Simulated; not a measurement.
**CH4BFO: molecular dynamics**

The plan is to follow the molecule's vibrations and see whether its bonds hold. The start is relaxed first. Runs: 250 steps of 0.5 fs at constant energy (fourth-order Milne integrator), with velocities drawn for 200 K; 40 steps of 2.5 fs at constant energy (fourth-order Milne integrator), with velocities drawn for 500 K. SMILES of the start: CB(O)F.

All numbers below are computed with an electronic-structure code (RKS B3LYP-D4/6-31G).

## (1) The system as given

Bond lengths: B1–O2 1.410 Å, O2–H3 1.010 Å, B1–C4 1.600 Å, C4–H5 1.110 Å, C4–H6 1.110 Å, C4–H7 1.110 Å, B1–F8 1.320 Å. Angles: B1–O2–H3 109.5°, O2–B1–C4 120.0°, O2–B1–F8 120.0°, C4–B1–F8 120.0°, B1–C4–H5 109.5°, B1–C4–H6 109.5°, B1–C4–H7 109.5°, H5–C4–H6 109.4°, H5–C4–H7 109.4°, H6–C4–H7 109.4°.

Coordinates:

```xyz
8

B     0.0000    0.0000    0.0000
O     0.0000    0.0000    1.4100
H    -0.9095   -0.2814    1.7471
C     1.3856    0.0000   -0.8000
H     1.7152   -1.0462   -0.9702
H     1.2491    0.5080   -1.7774
H     2.1552    0.5381   -0.2082
F    -1.1431    0.0000   -0.6600
```

## (2) Preparing the start

File input.yaml:

```yaml
crystal:
  periodic: [false, false, false]
  atoms:
    - { symbol: B, position_ang: [0.0, 0.0, 0.0] }
    - { symbol: O, position_ang: [0.0, 0.0, 1.41] }
    - { symbol: H, position_ang: [-0.9095, -0.2814, 1.7471] }
    - { symbol: C, position_ang: [1.3856, 0.0, -0.8] }
    - { symbol: H, position_ang: [1.7152, -1.0462, -0.9702] }
    - { symbol: H, position_ang: [1.2491, 0.508, -1.7774] }
    - { symbol: H, position_ang: [2.1552, 0.5381, -0.2082] }
    - { symbol: F, position_ang: [-1.1431, 0.0, -0.66] }
basis:
  gaussian: { orbitals: "6-31G" }
hamiltonian:
  xc: b3lyp
  dispersion: d4
relax:
  f_tol: 0.02
  max_steps: 40
```

Command:

```bash
> dft run input.yaml --threads 1 --pin off --max-ram 2048MiB --backend cpu --events-out ev --progress --plain --runs-dir out
```

What it wrote, shortened:

```text
Warning: RAYON_NUM_THREADS=1 ignored (pool sized by the plan → 1); use --threads N
[...]
Functional definition: B3LYP
[...]
588 factors; integrals over basis functions are off by at most 1.6e-4 eV
[...]
mean field -6543.99662060 eV, -240.4874401267 hartree, gradient 6.2e-5 eV, S^2 0.000000; 0 other end points of the search recorded, 0 dependent functions left out
[...]
reference -6543.99678288 eV, -240.4874460906 hartree; 16, 16 occupied and 28, 28 virtual orbitals, 588 factors
relax step   1: F+E_penalty+E_count = -6544.15319109 eV  Δ(F+E_penalty+E_count) = +0.000e0 eV  max|allowed force component| = 3.557e0 eV/Å  Δτ_max = 0.0000 Å  (22 SCF iters, accepted)
[...]
relax step   4: F+E_penalty+E_count = -6544.39681146 eV  Δ(F+E_penalty+E_count) = -3.648e-2 eV  max|allowed force component| = 1.108e-1 eV/Å  Δτ_max = 0.0373 Å  (23 SCF iters, accepted)
[...]
relax step   7: F+E_penalty+E_count = -6544.40353929 eV  Δ(F+E_penalty+E_count) = -2.138e-3 eV  max|allowed force component| = 1.700e-2 eV/Å  Δτ_max = 0.0714 Å  (25 SCF iters, accepted)
[...]
relax step  10: F+E_penalty+E_count = -6544.40334846 eV  Δ(F+E_penalty+E_count) = +7.939e-4 eV  max|allowed force component| = 1.939e-1 eV/Å  Δτ_max = 0.0484 Å  (26 SCF iters, rejected (line search))
[...]
relax step  13: F+E_penalty+E_count = -6544.40531562 eV  Δ(F+E_penalty+E_count) = -1.416e-4 eV  max|allowed force component| = 4.752e-2 eV/Å  Δτ_max = 0.0327 Å  (26 SCF iters, accepted)
[...]
relax step  14: F+E_penalty+E_count = -6544.40538704 eV  Δ(F+E_penalty+E_count) = -7.141e-5 eV  max|allowed force component| = 3.725e-2 eV/Å  Δτ_max = 0.0022 Å  (18 SCF iters, accepted)
[...]
relax step  15: F+E_penalty+E_count = -6544.40551782 eV  Δ(F+E_penalty+E_count) = -1.308e-4 eV  max|allowed force component| = 1.743e-3 eV/Å  Δτ_max = 0.0109 Å  (21 SCF iters, accepted)
588 factors; integrals over basis functions are off by at most 1.6e-4 eV
mean field -6544.24896271 eV, -240.4967135284 hartree, gradient 2.1e-5 eV, S^2 0.000000; 1 other end points of the search recorded, 0 dependent functions left out
[...]
reference -6544.24912259 eV, -240.4967194037 hartree; 16, 16 occupied and 28, 28 virtual orbitals, 588 factors
Total energy: -6544.40567769 eV, -240.5024726977 hartree
Atom 0 at     0.037580    -0.096690     0.001688 Å, force     0.001233    -0.000260    -0.001743 eV/Å
Atom 1 at    -0.041714     0.098731     1.355837 Å, force    -0.000586     0.000509    -0.000146 eV/Å
Atom 2 at    -0.910545     0.015841     1.788438 Å, force    -0.000056     0.000596     0.000695 eV/Å
Atom 3 at     1.378589     0.009441    -0.777606 Å, force    -0.000861     0.000041     0.000683 eV/Å
Atom 4 at     1.621586    -0.945879    -1.261588 Å, force    -0.000053     0.000537    -0.000915 eV/Å
Atom 5 at     1.304205     0.752816    -1.581895 Å, force     0.000504     0.000307     0.000669 eV/Å
Atom 6 at     2.206403     0.286160    -0.120135 Å, force     0.000356    -0.000648     0.000175 eV/Å
Atom 7 at    -1.143603    -0.401920    -0.663439 Å, force    -0.000536    -0.001083     0.000582 eV/Å
Dipole moment:    -0.027503     0.011388     0.117603 e Å
```

Wall time 29 s (1 thread of Arm Neoverse V1, shared host); peak memory 0.14 GiB.

Step by step:

| step | energy from step 1 (eV) | largest force component (eV/Å) |
| --- | --- | --- |
| 1 | 0.0000 | 3.5566 |
| 2 | -0.1424 | 2.0823 |
| 3 | -0.2071 | 1.4769 |
| 4 | -0.2436 | 0.1108 |
| 5 | -0.2482 | 0.0387 |
| 6x | -0.2352 | 0.4666 |
| 7 | -0.2503 | 0.0170 |
| 8x | -0.2500 | 0.1576 |
| 9 | -0.2510 | 0.0843 |
| 10x | -0.2502 | 0.1939 |
| 11 | -0.2517 | 0.0166 |
| 12 | -0.2520 | 0.0239 |
| 13 | -0.2521 | 0.0475 |
| 14 | -0.2522 | 0.0372 |
| 15 | -0.2523 | 0.0017 |

Step 1 is the start. 3 steps were tried and not accepted (marked x).

After: Bond lengths: B1–O2 1.370 Å, O2–H3 0.974 Å, B1–C4 1.555 Å, C4–H5 1.098 Å, C4–H6 1.098 Å, C4–H7 1.093 Å, B1–F8 1.390 Å. Angles: B1–O2–H3 118.6°, O2–B1–C4 122.4°, O2–B1–F8 117.1°, C4–B1–F8 120.6°, B1–C4–H5 110.6°, B1–C4–H6 110.8°, B1–C4–H7 111.7°, H5–C4–H6 106.3°, H5–C4–H7 108.5°, H6–C4–H7 108.7°.

## (3) Run 1

250 steps of 0.5 fs at constant energy (fourth-order milne integrator), with velocities drawn for 200 K, from the relaxed start.

File input.yaml:

```yaml
crystal:
  periodic: [false, false, false]
  atoms:
    - { symbol: B, position_ang: [0.03758, -0.09669, 0.001688] }
    - { symbol: O, position_ang: [-0.041714, 0.098731, 1.355837] }
    - { symbol: H, position_ang: [-0.910545, 0.015841, 1.788438] }
    - { symbol: C, position_ang: [1.378589, 0.009441, -0.777606] }
    - { symbol: H, position_ang: [1.621586, -0.945879, -1.261588] }
    - { symbol: H, position_ang: [1.304205, 0.752816, -1.581895] }
    - { symbol: H, position_ang: [2.206403, 0.28616, -0.120135] }
    - { symbol: F, position_ang: [-1.143603, -0.40192, -0.663439] }
basis:
  gaussian: { orbitals: "6-31G" }
hamiltonian:
  xc: b3lyp
  dispersion: d4
md:
  timestep: 0.5
  n_steps: 250
  ensemble: nve_milne
  temperature: 200.0
  initial_velocities: maxwell_boltzmann
  seed: 933110
```

Command:

```bash
> dft run input.yaml --threads 1 --pin off --max-ram 2048MiB --backend cpu --events-out ev --progress --plain --runs-dir out
```

What it wrote, shortened:

```text
Warning: RAYON_NUM_THREADS=1 ignored (pool sized by the plan → 1); use --threads N
[...]
[... 1 set-up line as earlier in the session ...]
[...]
588 factors; integrals over basis functions are off by at most 1.6e-4 eV
[...]
mean field -6544.24896965 eV, -240.4967137834 hartree, gradient 3.8e-5 eV, S^2 0.000000; 0 other end points of the search recorded, 0 dependent functions left out
[...]
reference -6544.24913043 eV, -240.4967196918 hartree; 16, 16 occupied and 28, 28 virtual orbitals, 588 factors
md step     0: t =     0.00 fs  T =   200.0 K  F+E_penalty+E_count = -6544.40552475 eV  E_kin = 0.155112 eV  conserved = -6544.25041275 eV  (22 SCF iters)
[...]
md step    18: t =     9.00 fs  T =    80.2 K  F+E_penalty+E_count = -6544.31260251 eV  E_kin = 0.062171 eV  conserved = -6544.25043191 eV  (23 SCF iters, 3 dispersion substeps)
[...]
md step    36: t =    18.00 fs  T =    97.8 K  F+E_penalty+E_count = -6544.32628956 eV  E_kin = 0.075878 eV  conserved = -6544.25041175 eV  (22 SCF iters, 3 dispersion substeps)
[...]
md step    54: t =    27.00 fs  T =    89.8 K  F+E_penalty+E_count = -6544.32005828 eV  E_kin = 0.069651 eV  conserved = -6544.25040704 eV  (25 SCF iters, 3 dispersion substeps)
[...]
md step    70: t =    35.00 fs  T =   133.4 K  F+E_penalty+E_count = -6544.35389236 eV  E_kin = 0.103485 eV  conserved = -6544.25040773 eV  (22 SCF iters, 3 dispersion substeps)
md step    71: t =    35.50 fs  T =   134.0 K  F+E_penalty+E_count = -6544.35436194 eV  E_kin = 0.103938 eV  conserved = -6544.25042437 eV  (26 SCF iters, 3 dispersion substeps)
```

## (4) The output, continued: dynamics from the start

The log, continued, shortened:

```text
md step    72: t =    36.00 fs  T =   134.8 K  F+E_penalty+E_count = -6544.35494606 eV  E_kin = 0.104519 eV  conserved = -6544.25042672 eV  (27 SCF iters, 3 dispersion substeps)
[...]
md step    95: t =    47.50 fs  T =    82.4 K  F+E_penalty+E_count = -6544.31433848 eV  E_kin = 0.063923 eV  conserved = -6544.25041554 eV  (22 SCF iters, 3 dispersion substeps)
[...]
md step   118: t =    59.00 fs  T =    87.6 K  F+E_penalty+E_count = -6544.31835344 eV  E_kin = 0.067918 eV  conserved = -6544.25043592 eV  (23 SCF iters, 3 dispersion substeps)
[...]
md step   141: t =    70.50 fs  T =   124.6 K  F+E_penalty+E_count = -6544.34709007 eV  E_kin = 0.096670 eV  conserved = -6544.25042036 eV  (21 SCF iters, 3 dispersion substeps)
[...]
md step   162: t =    81.00 fs  T =    80.6 K  F+E_penalty+E_count = -6544.31289652 eV  E_kin = 0.062482 eV  conserved = -6544.25041491 eV  (27 SCF iters, 3 dispersion substeps)
md step   163: t =    81.50 fs  T =    79.6 K  F+E_penalty+E_count = -6544.31211795 eV  E_kin = 0.061696 eV  conserved = -6544.25042152 eV  (28 SCF iters, 3 dispersion substeps)
```

## (5) The output, continued: dynamics from the start

The log, continued, shortened:

```text
md step   164: t =    82.00 fs  T =    74.6 K  F+E_penalty+E_count = -6544.30826668 eV  E_kin = 0.057857 eV  conserved = -6544.25040931 eV  (22 SCF iters, 3 dispersion substeps)
[...]
md step   183: t =    91.50 fs  T =    82.9 K  F+E_penalty+E_count = -6544.31469626 eV  E_kin = 0.064281 eV  conserved = -6544.25041546 eV  (21 SCF iters, 3 dispersion substeps)
[...]
md step   202: t =   101.00 fs  T =    78.3 K  F+E_penalty+E_count = -6544.31116281 eV  E_kin = 0.060747 eV  conserved = -6544.25041573 eV  (22 SCF iters, 3 dispersion substeps)
[...]
md step   221: t =   110.50 fs  T =   131.5 K  F+E_penalty+E_count = -6544.35240634 eV  E_kin = 0.101981 eV  conserved = -6544.25042537 eV  (23 SCF iters, 3 dispersion substeps)
[...]
Total energy: -6544.31130594 eV, -240.4990045997 hartree
Atom 0 at     0.028067    -0.132192    -0.009369 Å, force     0.212082     0.242318     0.163658 eV/Å
Atom 1 at    -0.020598     0.056111     1.358668 Å, force     0.653746    -0.028466    -0.781756 eV/Å
Atom 2 at    -0.866203     0.106004     1.806279 Å, force    -0.708533    -0.123837     0.342380 eV/Å
Atom 3 at     1.395478     0.009358    -0.774922 Å, force     0.073036     0.436807     0.903872 eV/Å
Atom 4 at     2.045607    -0.865277    -0.726755 Å, force    -0.230863    -0.453092    -0.276320 eV/Å
Atom 5 at     1.259160     0.348051    -1.789281 Å, force    -0.080575    -0.200951    -0.653320 eV/Å
Atom 6 at     2.016698     0.773269    -0.284087 Å, force    -0.254062     0.123524     0.146130 eV/Å
Atom 7 at    -1.179044    -0.359205    -0.670849 Å, force     0.335170     0.003697     0.155356 eV/Å
Dipole moment:    -0.001855     0.055344     0.139973 e Å
```

Wall time 6 min (1 thread of Arm Neoverse V1, shared host); peak memory 0.095 GiB.

(Part 1 of 2 ends here.)
